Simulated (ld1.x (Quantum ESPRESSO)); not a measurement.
# A PAW potential for Pm, from input to tests

Do these settings give a usable potential? It is generated, then checked for transferability, scattering, ghosts and hardness.

Program: ld1.x (Quantum ESPRESSO) 7.5. Reference atom: PBE, scalar-relativistic, spherical and spin-unpolarised. All values are calculated.

## 1. Settings

Typed settings, in words:

- element: promethium (Pm, Z = 61)
- type: PAW
- frozen core: [Kr] 4d10
- valence charge: 15
- reference configuration: 4f4.5 5s2 5p6 5d0.5 6s2 6p0
- partial waves: 5s (bound): rcut 2.40, rcutus 2.80 bohr; 6s (bound): rcut 2.40, rcutus 2.80 bohr; 5p (bound): rcut 2.25, rcutus 2.95 bohr; 6p (bound, empty): rcut 2.25, rcutus 2.95 bohr; 5d (bound): rcut 2.00, rcutus 2.45 bohr; 5d channel at 2.25 Ry: rcut 2.00, rcutus 2.45 bohr; 4f (bound): rcut 0.85, rcutus 1.00 bohr; 4f channel at 1 Ry: rcut 0.85, rcutus 1.00 bohr
- local potential: all-electron potential smoothed inside 1.95 bohr (lloc = -2)
- core correction: a·sin(br)/r model core inside 0.65 bohr
- augmentation charge: PSQ, radius 0.95 bohr

## 2. The generation run

File Pm.in:

```
 &input
   title='Pm', zed=61., rel=1, dft='PBE', iswitch=3,
   config='[Xe] 4f4.5 5d0.5 6s2 6p0',
   nld=4, rlderiv=3.20, eminld=-5.0, emaxld=5.0, deld=0.02
 /
 &inputp
   pseudotype=3, lpaw=.true., tm=.true., lloc=-2, rcloc=1.95,
   nlcc=.true., rcore=0.65,
   which_augfun='PSQ', rmatch_augfun=0.95,
   file_pseudopw='Pm.UPF', file_wfcaegen='ae.wfc', file_wfcncgen='nc.wfc', file_beta='beta', file_chi='chi', file_wfcusgen='us.wfc'
 /
8
5S  1  0   2.00   0.00  2.40  2.80  0.0
6S  2  0   2.00   0.00  2.40  2.80  0.0
5P  2  1   6.00   0.00  2.25  2.95  0.0
6P  3  1   0.00   0.00  2.25  2.95  0.0
5D  3  2   0.50   0.00  2.00  2.45  0.0
5D  3  2   0.00   2.25  2.00  2.45  0.0
4F  4  3   4.50   0.00  0.85  1.00  0.0
4F  4  3   0.00   1.00  0.85  1.00  0.0
 &test
   configts(1)='4f4.5 5s2 5p6 5d0.5 6s2 6p0'
 /
```

On the command line:

```console
$ ld1.x < Pm.in > Pm.out
```

What the program wrote to Pm.out (without the banner and most projector matrices):

```text
     Program LD1 v.7.5
     --------------------------- All-electron run ----------------------------

     Pm
     scalar relativistic calculation

     atomic number is 61.00
     dft =PBE   lsd =0 sic =0 latt =0  beta=0.20 tr2=1.0E-14
     Exchange-correlation= PBE
                           (   1   4   3   4   0   0   0)
     mesh =1259 r(mesh) = 100.89962 a.u. xmin = -7.00 dx = 0.01250
     1 Ry =  13.60569312 eV, c = 137.03599908

     n l     nl                  e(Ry)          e(Ha)          e(eV)
     1 0     1S 1( 2.00)     -3309.4505     -1654.7253    -45027.3683
     2 0     2S 1( 2.00)      -538.2658      -269.1329     -7323.4789
     2 1     2P 1( 6.00)      -480.6804      -240.3402     -6539.9905
     3 0     3S 1( 2.00)      -117.5851       -58.7925     -1599.8262
     3 1     3P 1( 6.00)       -99.5066       -49.7533     -1353.8557
     4 0     4S 1( 2.00)       -23.5712       -11.7856      -320.7027
     4 1     4P 1( 6.00)       -17.6348        -8.8174      -239.9334
     3 2     3D 1(10.00)       -74.7382       -37.3691     -1016.8652
     5 0     5S 1( 2.00)        -3.1986        -1.5993       -43.5196
     5 1     5P 1( 6.00)        -1.7641        -0.8820       -24.0015
     4 2     4D 1(10.00)        -9.2508        -4.6254      -125.8632
     4 3     4F 1( 4.50)        -0.3430        -0.1715        -4.6671
     5 2     5D 1( 0.50)        -0.1704        -0.0852        -2.3182
     6 0     6S 1( 2.00)        -0.2761        -0.1380        -3.7564
     6 1     6P 1( 0.00)        -0.0950        -0.0475        -1.2931

     final scf error:  9.7E-15 reached in  31 iterations

     Etot =  -20041.089481 Ry,  -10020.544740 Ha, -272672.913324 eV

     Ekin =   21377.386989 Ry,   10688.693494 Ha,  290854.167141 eV
     Encl =  -48718.990901 Ry,  -24359.495450 Ha, -662855.639455 eV
     Eh   =    7757.454382 Ry,    3878.727191 Ha,  105545.543744 eV
     Exc  =    -456.939951 Ry,    -228.469976 Ha,   -6216.984754 eV

     normalization and overlap integrals

     s(1S/1S) =  1.000000  <r> =   0.0232  <r2> =    0.0007  r(max) =   0.0148
     s(2S/2S) =  1.000000  <r> =   0.0990  <r2> =    0.0116  r(max) =   0.0843
     s(2P/2P) =  1.000000  <r> =   0.0871  <r2> =    0.0093  r(max) =   0.0673
     s(3S/3S) =  1.000000  <r> =   0.2605  <r2> =    0.0775  r(max) =   0.2379
     s(3P/3P) =  1.000000  <r> =   0.2588  <r2> =    0.0776  r(max) =   0.2350
     s(4S/4S) =  1.000000  <r> =   0.5925  <r2> =    0.3960  r(max) =   0.5497
     s(4P/4P) =  1.000000  <r> =   0.6271  <r2> =    0.4472  r(max) =   0.5779
     s(3D/3D) =  1.000000  <r> =   0.2362  <r2> =    0.0657  r(max) =   0.1924
     s(5S/5S) =  1.000000  <r> =   1.4291  <r2> =    2.2970  r(max) =   1.2861
     s(5P/5P) =  1.000000  <r> =   1.6723  <r2> =    3.1783  r(max) =   1.4574
     s(4D/4D) =  1.000000  <r> =   0.6867  <r2> =    0.5470  r(max) =   0.6000
     s(4F/4F) =  1.000000  <r> =   1.0057  <r2> =    1.3737  r(max) =   0.6307
     s(5D/5D) =  1.000000  <r> =   3.0709  <r2> =   11.6833  r(max) =   2.1204
     s(6S/6S) =  1.000000  <r> =   4.2596  <r2> =   20.5986  r(max) =   3.6296
     s(6P/6P) =  1.000000  <r> =   5.9173  <r2> =   40.2851  r(max) =   4.8386

     ------------------------ End of All-electron run ------------------------

     --------------------- Generating PAW atomic setup --------------------

      Generating local potential from pseudized AE potential:
      Matching radius rcloc =   1.9500
      Enforcing V''(0)=0 (lloc=-2)

      Local pseudo, rcloc= 1.943 Estimated cut-off energy=     8.39 Ry

      Computing core charge for nlcc:

       r > 0.65 : true rho core
       r < 0.65 : rho core = a sin(br)/r    a=  72.04  b=   3.59

      Integrated core pseudo-charge :  21.66
      Wfc-us  5S rcutus= 2.827  Estimated cut-off energy=     7.28 Ry
      Wfc-us  6S rcutus= 2.827  Estimated cut-off energy=    14.82 Ry
      Wfc-us  5P rcutus= 2.972  Estimated cut-off energy=     9.87 Ry
      Wfc-us  6P rcutus= 2.972  Estimated cut-off energy=    18.49 Ry
      Wfc-us  5D rcutus= 2.433  Estimated cut-off energy=    18.97 Ry
      Wfc-us  5D rcutus= 2.433  Estimated cut-off energy=    32.08 Ry
      Wfc-us  4F rcutus= 0.989  Estimated cut-off energy=   159.19 Ry
      Wfc-us  4F rcutus= 0.989  Estimated cut-off energy=   165.90 Ry

     Required augmentation: PSQ   radius:    0.950000

     Q pseudized with Bessel functions
     Expected ecutrho=     667.4239 due to l1=  3   l2=  3

     Estimated PAW energy = -568.796770 Ryd

     The PAW screened D coefficients
     0.46199     2.17822     0.00000     0.00000     0.00000     0.00000
     0.00000     0.00000
     2.17822     1.69208     0.00000     0.00000     0.00000     0.00000
     0.00000     0.00000
     0.00000     0.00000    -0.57280     0.54369     0.00000     0.00000
     0.00000     0.00000
     0.00000     0.00000     0.54369     0.25484     0.00000     0.00000
     0.00000     0.00000
     0.00000     0.00000     0.00000     0.00000     0.04992     0.06311
     0.00000     0.00000
     0.00000     0.00000     0.00000     0.00000     0.06311    -0.08100
     0.00000     0.00000
     0.00000     0.00000     0.00000     0.00000     0.00000     0.00000
   -10.72929    -6.57000
     0.00000     0.00000     0.00000     0.00000     0.00000     0.00000
    -6.57000    -4.09497

     The PAW descreened D coefficients (US)
     0.96851    -0.36209     0.00000     0.00000     0.00000     0.00000
     0.00000     0.00000
    -0.36209    -1.35336     0.00000     0.00000     0.00000     0.00000
     0.00000     0.00000
     0.00000     0.00000     1.32585    -0.30469     0.00000     0.00000
     0.00000     0.00000
     0.00000     0.00000    -0.30469    -0.99821     0.00000     0.00000
     0.00000     0.00000
     0.00000     0.00000     0.00000     0.00000     0.07900    -0.04137
     0.00000     0.00000
     0.00000     0.00000     0.00000     0.00000    -0.04137    -0.44258
     0.00000     0.00000
     0.00000     0.00000     0.00000     0.00000     0.00000     0.00000
    -8.54418    -5.05699
     0.00000     0.00000     0.00000     0.00000     0.00000     0.00000
    -5.05699    -3.04417

     ------------------- End of pseudopotential generation -------------------

     [... the all-electron block is printed once more ...]


     Computing logarithmic derivative in   3.18323
     Computing logarithmic derivative in   3.18323
     Computing the partial wave expansion
     R is outside the sphere for l=    0 j= 0.00
     R is outside the sphere for l=    0 j= 0.00
     R is outside the sphere for l=    1 j= 0.00
     R is outside the sphere for l=    1 j= 0.00
     R is outside the sphere for l=    2 j= 0.00
     R is outside the sphere for l=    2 j= 0.00
     R is outside the sphere for l=    3 j= 0.00
     R is outside the sphere for l=    3 j= 0.00

     ---------------------- Testing the pseudopotential ----------------------

     Pm
     scalar relativistic calculation

     atomic number is 61.00   valence charge is 15.00
     dft = SLA  PW   PBX  PBC   lsd =0 sic =0 latt =0  beta=0.20 tr2=1.0E-14
     mesh =1259 r(mesh) = 100.89962 xmin = -7.00 dx = 0.01250

     n l     nl             e AE (Ry)        e PS (Ry)    De AE-PS (Ry)
     4 3     4F   1( 4.50)       -0.34302       -0.34301       -0.00002
     1 0     5S   1( 2.00)       -3.19863       -3.19862       -0.00001
     2 1     5P   1( 6.00)       -1.76408       -1.76406       -0.00001
     3 2     5D   1( 0.50)       -0.17038       -0.17038       -0.00000
     2 0     6S   1( 2.00)       -0.27609       -0.27609       -0.00000
     3 1     6P   1( 0.00)       -0.09504       -0.09504       -0.00000

     eps = 2.1E-16  iter =  6

     Etot =  -20041.089481 Ry,  -10020.544740 Ha, -272672.913324 eV
     Etotps =  -568.796772 Ry,    -284.398386 Ha,   -7738.874335 eV

     Ekin =     263.017802 Ry,     131.508901 Ha,    3578.539498 eV
     Encl =    -496.458116 Ry,    -248.229058 Ha,   -6754.656775 eV
     Ehrt =     121.583524 Ry,      60.791762 Ha,    1654.228117 eV
     Ecxc =    -456.939982 Ry,    -228.469991 Ha,   -6216.985175 eV
     (Ecc =     -65.683082 Ry,     -32.841541 Ha,    -893.663851 eV)

     ---------------------- End of pseudopotential test ----------------------
```

It took 1.4 s on 1 thread of Neoverse-V2, shared host. (Generation and the later configuration tests together.)

Partial waves on a coarse radial grid (AE all-electron, PS pseudo):

```tsv
r (bohr)	6s AE	6s PS
0.148	0.0726	0.2192
0.295	-0.0031	0.4183
0.443	-0.1545	0.5835
0.590	-0.0927	0.7000
0.738	0.0565	0.7619
0.885	0.1812	0.7669
1.033	0.2455	0.7188
1.180	0.2501	0.6271
1.328	0.2099	0.5024
1.475	0.1415	0.3599
1.623	0.0574	0.2108
1.770	-0.0311	0.0684
1.918	-0.1183	-0.0610
2.065	-0.1990	-0.1707
2.213	-0.2718	-0.2610
2.360	-0.3348	-0.3323
2.508	-0.3887	-0.3888
2.655	-0.4332	-0.4334
2.802	-0.4692	-0.4692
2.950	-0.4976	-0.4976
3.098	-0.5191	-0.5191
3.245	-0.5344	-0.5344
3.393	-0.5442	-0.5442
3.540	-0.5492	-0.5492
3.688	-0.5499	-0.5499
3.835	-0.5469	-0.5469
```

## 3. Transferability test

File Pm.test.in:

```
 &input
   title='Pm', zed=61., rel=1, dft='PBE', iswitch=2,
   config='[Xe] 4f4.5 5d0.5 6s2 6p0'
 /
 &test
   file_pseudo='Pm.UPF', nconf=8,
   configts(1)='4f4.5 5s2 5p6 5d0.5 6s2 6p0',
   configts(2)='4f5 5s2 5p6 5d0 6s2 6p0',
   configts(3)='4f5 5s2 5p6 5d0 6s1 6p0',
   configts(4)='4f5 5s2 5p6 5d0 6s0 6p0',
   configts(5)='4f5 5s2 5p6 5d1 6s0 6p0',
   configts(6)='4f5 5s1 5p6 5d0 6s2 6p0',
   configts(7)='4f4 5s2 5p6 5d1 6s1 6p0',
   configts(8)='4f5 5s2 5p6 5d0.5 6s1.5 6p0'
 /
```

On the command line:

```console
$ ld1.x < Pm.test.in > Pm.test.out
```

Pm.test.out, the pseudopotential blocks:

```text
     ---------------------- Testing the pseudopotential ----------------------

     Pm
     scalar relativistic calculation

     atomic number is 61.00   valence charge is 15.00
     dft =SLA  PW   PBX  PBC   lsd =0 sic =0 latt =0  beta=0.20 tr2=1.0E-14
     mesh =1259 r(mesh) = 100.89962 xmin = -7.00 dx = 0.01250

     n l     nl             e AE (Ry)        e PS (Ry)    De AE-PS (Ry)
     4 3     4F   1( 4.50)       -0.34302       -0.34301       -0.00002
     1 0     5S   1( 2.00)       -3.19863       -3.19862       -0.00001
     2 1     5P   1( 6.00)       -1.76408       -1.76406       -0.00001
     3 2     5D   1( 0.50)       -0.17038       -0.17038       -0.00000
     2 0     6S   1( 2.00)       -0.27609       -0.27609       -0.00000
     3 1     6P   1( 0.00)       -0.09504       -0.09504       -0.00000

     eps = 2.0E-16  iter =  6

     Etot =  -20041.089481 Ry,  -10020.544740 Ha, -272672.913324 eV
     Etotps =  -568.796772 Ry,    -284.398386 Ha,   -7738.874335 eV

     Ekin =     263.017802 Ry,     131.508901 Ha,    3578.539498 eV
     Encl =    -496.458116 Ry,    -248.229058 Ha,   -6754.656776 eV
     Ehrt =     121.583524 Ry,      60.791762 Ha,    1654.228117 eV
     Ecxc =    -456.939982 Ry,    -228.469991 Ha,   -6216.985175 eV
     (Ecc =     -65.683082 Ry,     -32.841541 Ha,    -893.663851 eV)

     ---------------------- End of pseudopotential test ----------------------
```

7 tests gave no usable energy difference (4f5 5s2 5p6 5d0 6s2 6p0; 4f5 5s2 5p6 5d0 6s1 6p0; 4f5 5s2 5p6 5d0 6s0 6p0; 4f5 5s2 5p6 5d1 6s0 6p0; others); the test run stopped with "negative rho".

## 4. Scattering by logarithmic derivatives

Taken from the files of the generation run. The phase is arctan(r·u′/u) with u = r·R, unwrapped, with energies in Ry. A pole is an energy at which the radial function vanishes at the test radius. The pseudo phase is shifted by a multiple of π to meet the all-electron one at the reference energy. Levels narrower than the energy grid can be missing from the poles. Left out: p, d, where the overlap operator is not positive , so their phases aren't trusted. The last column is the largest difference on the grid between −1 and +1 Ry.

| channel | radius (bohr) | reference (Ry) | poles AE | poles PS | window around the reference with phases within 0.05 rad (Ry) | largest difference near zero (rad) |
| --- | --- | --- | --- | --- | --- | --- |
| s | 3.18 | -0.28 | -3.16, 1.99 | -3.16, 1.95 | below 3.4 | 0.001 |
| f | 3.18 | -0.34 | -0.31, 2.91 | -0.31, 2.91 | below 4.8 | 0.000 |

Phases (rad) along the scan:

```tsv
E (Ry)	s AE	s PS	f AE	f PS
-5.00	1.414	1.414	1.437	1.437
-4.48	1.401	1.401	1.430	1.430
-3.96	1.382	1.382	1.423	1.423
-3.44	1.322	1.323	1.413	1.413
-2.92	-1.734	-1.734	1.402	1.402
-2.40	-1.788	-1.788	1.387	1.387
-1.88	-1.834	-1.834	1.369	1.369
-1.36	-1.905	-1.905	1.342	1.342
-0.84	-2.049	-2.049	1.296	1.296
-0.32	-2.496	-2.496	-1.542	-1.541
0.20	-3.851	-3.852	-1.932	-1.932
0.72	-4.428	-4.429	-2.164	-2.164
1.24	-4.600	-4.602	-3.090	-3.090
1.76	-4.685	-4.688	-4.283	-4.282
2.28	-4.742	-4.749	-4.574	-4.574
2.80	-4.792	-4.808	-4.694	-4.693
3.32	-4.847	-4.892	-4.775	-4.774
3.84	-4.925	-5.132	-4.859	-4.857
4.36	-5.078	-7.184	-5.000	-4.992
4.88	-5.609	-7.726	-5.489	-5.431
```

## 5. Plane-wave convergence, by spherical Bessel functions

This step uses the generator's waves and projectors in a separate script. Basis: spherical Bessel functions vanishing at 20 bohr, q² up to the cutoff; potential fixed at the reference.

No cutoffs are read. The overlap operator is not positive in p, d (lowest eigenvalue -0.613), so the test is not defined there. The ghost test is not conclusive.

## 6. Outcome

| quantity | value |
| --- | --- |
| cutoffs | not determined |
| bound ghosts | not determined |
| configuration tests | no usable energy difference |
| largest phase difference near zero energy, channels read | 0.001 rad |
| lowest eigenvalue of the overlap (Bessel basis) | -0.613 (d) |
| density cutoff estimated by the generator | 667 Ry |

The overlap operator is not positive definite in p, d, so a plane-wave run would break down once the basis is large enough. The test run broke off, so later configurations gave nothing; no test gave an energy difference. No cutoffs are read. Ghosts could not be judged. Near zero energy the phases of the channels with partial waves that could be evaluated agree within 0.001 rad. All of this concerns the isolated atom, not yet a solid.
